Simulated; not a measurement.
# Zr2O: what a guessed cell relaxes into, part 2 of 2

Where does this trial cell of Zr2O go when cell and atoms are let free?

DFT PBE, scalar-relativistic, plane waves, PAW. Earlier steps stand in the parts before.

## (4) Spin check on a coarse mesh

File input.yaml:

```yaml
crystal:
  lattice:
    - [4.0914471059, 0.0, 0.0]
    - [0.0, 4.0914471059, 0.0]
    - [0.0, 0.0, 2.8282695101]
  atoms:
    - { symbol: Zr, position: [0.5, 0.0, 0.0], spin: 1.0 }
    - { symbol: Zr, position: [0.0, 0.5, 0.0], spin: 1.0 }
    - { symbol: O, position: [0.5, 0.5, 0.5] }
basis:
  ecutwfc: 420
kpoints:
  mp_grid: { grid: [4, 4, 6] }
hamiltonian:
  xc: pbe
scf:
  occupations: { method: gaussian, width: 0.1 }
  lower_state_search: "off"
output:
  forces: true
  stress: true
  eigenvalues: true
  populations: true
magnetization:
  spin_polarized: true
```

Started as:

```console
dft run input.yaml --threads 1 --pin off --max-ram 2560MiB --backend cpu --events-out ev --progress --plain --runs-dir out
```

Standard output, shortened:

```text
[...]
SCF converged after 16 iterations
Magnetization: 0.1427 μB (15.0713 up, 14.9287 down)
Absolute magnetization: 0.1430 μB (∫|ρ↑−ρ↓|, with the PAW one-centre terms)
Spin contamination: 0.0088 ħ² per cell (⟨S²⟩ above its minimum at these occupations)
Per-site moments (μB) at R_I (Å): [(0.03791443538853504, 1.025853743156027), (0.03791443538853511, 1.025853743156027), (0.0030417258578086283, 1.025853743156027)]
Free energy (F): -8935.135922 eV
[...]
E sigma→0 (E₀):  -8935.127447 eV
Entropy (-TS):   -0.016949 eV (-5.650 meV/atom)
Fermi energy:    15.938155 eV
[...]
--- Forces (eV/Å), atoms counted from 1 ---
  atom   1  Zr     0.00000000    -0.00000000    -0.00000000
  atom   2  Zr     0.00000000    -0.00000000     0.00000000
  atom   3  O     -0.00000000    -0.00000000    -0.00000000
[...]
--- Stress (GPa, compression-positive) ---
       -0.954406       0.000000       0.000000
        0.000000      -0.954406       0.000000
        0.000000       0.000000       2.907195
  P = ⅓ Tr σ = 0.3328 GPa (3.328 kbar)
--- Band table (eV; the first three rows and the last of 48) ---
  k-point 0 ↑: bands = ["-33.2955", "-32.9831", "-11.8402", "-11.8402", "-10.6833", "-10.6833", "-10.6201", "-10.3796", "-4.7234", "10.2761", "10.2761", "11.2366", "11.4719", "13.2260", "13.3200", "14.5341", "16.3764", "18.5247", "18.5247", "20.8109"]
[...]
--- Löwdin populations: 3 sites ---
  site symbol       q [e]    m [muB]
     0     Zr     11.6327     0.0699
     1     Zr     11.6327     0.0699
     2      O      6.6060     0.0018
  spilling = 0.004282 (of n_electrons = 30.000000)
```

Run time: 3 s. Hardware: 1 thread of Intel Xeon 6975P-C (Granite Rapids), shared host; peak memory 0.35 GiB.

Site by site:

```tsv
atom	moment in the atom's sphere (μB)	Löwdin electrons
Zr1	0.04	11.63
Zr2	0.04	11.63
O3	0.00	6.61
```

The same cell is solved with trial moments on Zr. The largest site moment that stays is 0.04 μB and the cell's total 0.14 μB. The workflow keeps spin only above 0.25 μB on a site, so the next run goes without spin.

## (5) Final relaxation

The end of the coarse run is made exact in the group found at a tolerance of 0.06 Å and reduced to its primitive cell, now 3 atoms.

File input.yaml:

```yaml
crystal:
  lattice:
    - [4.0914471059, 0.0, 0.0]
    - [0.0, 4.0914471059, 0.0]
    - [0.0, 0.0, 2.8282695101]
  atoms:
    - { symbol: Zr, position: [0.5, 0.0, 0.0] }
    - { symbol: Zr, position: [0.0, 0.5, 0.0] }
    - { symbol: O, position: [0.5, 0.5, 0.5] }
basis:
  ecutwfc: 420
kpoints:
  mp_grid: { grid: [12, 12, 16] }
hamiltonian:
  xc: pbe
scf:
  occupations: { method: gaussian, width: 0.1 }
output:
  forces: true
  stress: true
  eigenvalues: true
relax:
  adjacent_minimum: "off"
  f_tol: 0.01
  max_steps: 80
  cell: { stress_tol: 0.05 }
```

Started as:

```console
dft run input.yaml --threads 1 --pin off --max-ram 2560MiB --backend cpu --events-out ev --progress --plain --runs-dir out
```

Standard output, shortened:

```text
Warning: RAYON_NUM_THREADS=1 ignored (pool sized by the plan → 1); use --threads N
[...]
[... 4 set-up lines as earlier in the session ...]
[...]
Crystal: 3 atoms, lattice volume = 47.345 Å³
Basis set: ecut = 420 eV, 929 PW (Γ), exchange–correlation on 60×60×40 points (8 copies of the dense FFT grid, shifted against one another)
Bands: 19, of which v1, the nominal top of the filled ones, is band 15 counted from 1 (14 counted from 0)
[... 1 set-up line as earlier in the session ...]
Space group: P4/mmm (ITA 123), of the structure as read, at distance tolerance 3.6e-5 Å
k-points: 252 of 2304
[...]
SCF iter   1: F=—  HF=-8935.210018 eV  |F-HF|=—  |Δ(HF+E_count)|=         —  Δρ=1.09e-2  dr2=4.93e-2  ethr=1.77e-3  ⟨swp⟩=4.6  Hψ=19219  notcnv=0
[...]
       -0.000000       0.000000      -0.009900
  P = ⅓ Tr σ = -0.0158 GPa (-0.158 kbar)
--- Band table (eV; the first three rows and the last of 252) ---
  k-point 0: bands = ["-33.3028", "-32.9835", "-11.8553", "-11.8553", "-10.6749", "-10.6749", "-10.6484", "-10.4012", "-4.7410", "10.2685", "10.2685", "11.2846", "11.4000", "13.2775", "13.3179", "14.6533", "16.3248", "18.4491", "18.4491"]
[...]
--- Relaxed structure (3 steps of the walk, 2 accepted, 1 SCFs on fresh bases) ---
  F+E_penalty+E_count = -8935.20102404 eV   max|allowed force component| = 1.315e-30 eV/Å   (the final SCF, on the basis selected at the relaxed cell)
  cell:  # Å, volume = 47.3429 Å³
    - [4.08233232358857, -2.0420379635944913e-35, -9.529510496774293e-35]
    - [-1.2932907102765112e-34, 4.08233232358857, -2.0420379635944913e-35]
    - [-6.587406188225906e-35, -1.411587040334123e-35, 2.840784800416073]
  atoms:
    - { symbol: Zr, position: [0.5, 2.1069053767307082e-38, 2.6727647100921956e-51] }
    - { symbol: Zr, position: [1.968041158718917e-37, 0.5, 6.681911775230489e-52] }
    - { symbol: O, position: [0.5, 0.5, 0.49999999999999994] }
```

Wall time 29 s (1 thread of Intel Xeon 6975P-C (Granite Rapids), shared host); peak memory 0.52 GiB.

Relaxation path:

```csv
step,E - E(step 1) (eV/cell),largest force component (eV/Å),pressure (GPa),volume (Å³)
1,0.0000,0.0000,0.03,47.35
2,0.0024,0.0000,-0.03,47.32
3,-0.0013,0.0000,-0.02,47.34
4,-0.0013,0.0000,-0.02,47.34
```

Step 1 is the start. Step 4 repeats the geometry before it on a plane-wave basis chosen anew for that cell, so its energy need not be comparable with the rows above. Step 2 was tried and not accepted.

|  | before | after | change |
| --- | --- | --- | --- |
| a (Å) | 4.091 | 4.082 | -0.2 % |
| b (Å) | 4.091 | 4.082 | -0.2 % |
| c (Å) | 2.828 | 2.841 | +0.4 % |
| volume (Å³/atom) | 15.78 | 15.78 | 0.0 % |
| shortest distance (Å) | 2.487 | 2.487 | 0.0 % |
| space group (0.01 Å) | P4/mmm | P4/mmm | same |

The run keeps the 16 symmetry operations of the start, so it could not have lowered the symmetry.

## (6) Summary of results

This closing draws on all 2 parts. Changes of volume or cell count from the first structure of part 1.

```
                                                              quantity                                                                      value
                                symmetry at the end (tolerance 0.05 Å)                                               space group P4/mmm (No. 123)
                                                     conventional cell  a = 4.082 Å, b = 4.082 Å, c = 2.841 Å, α = 90.00°, β = 90.00°, γ = 90.00°
                                                                volume                                                              15.78 Å³/atom
energy over the elements (uncorrected; H, N, O, F and Cl as molecules)                                                              -0.85 eV/atom
                                                       gap on the mesh                                                               none (metal)
```

The symmetry goes from space group I4/mcm (No. 140) to space group P4/mmm (No. 123), and the volume per atom grows by 5.9 % from the first guess. It lies below the elements, which doesn't yet make it stable: competing phases were not computed in this session. No finished test with a distortion of lower symmetry is shown, so the end may be a saddle point. Other magnetic orders were not searched.
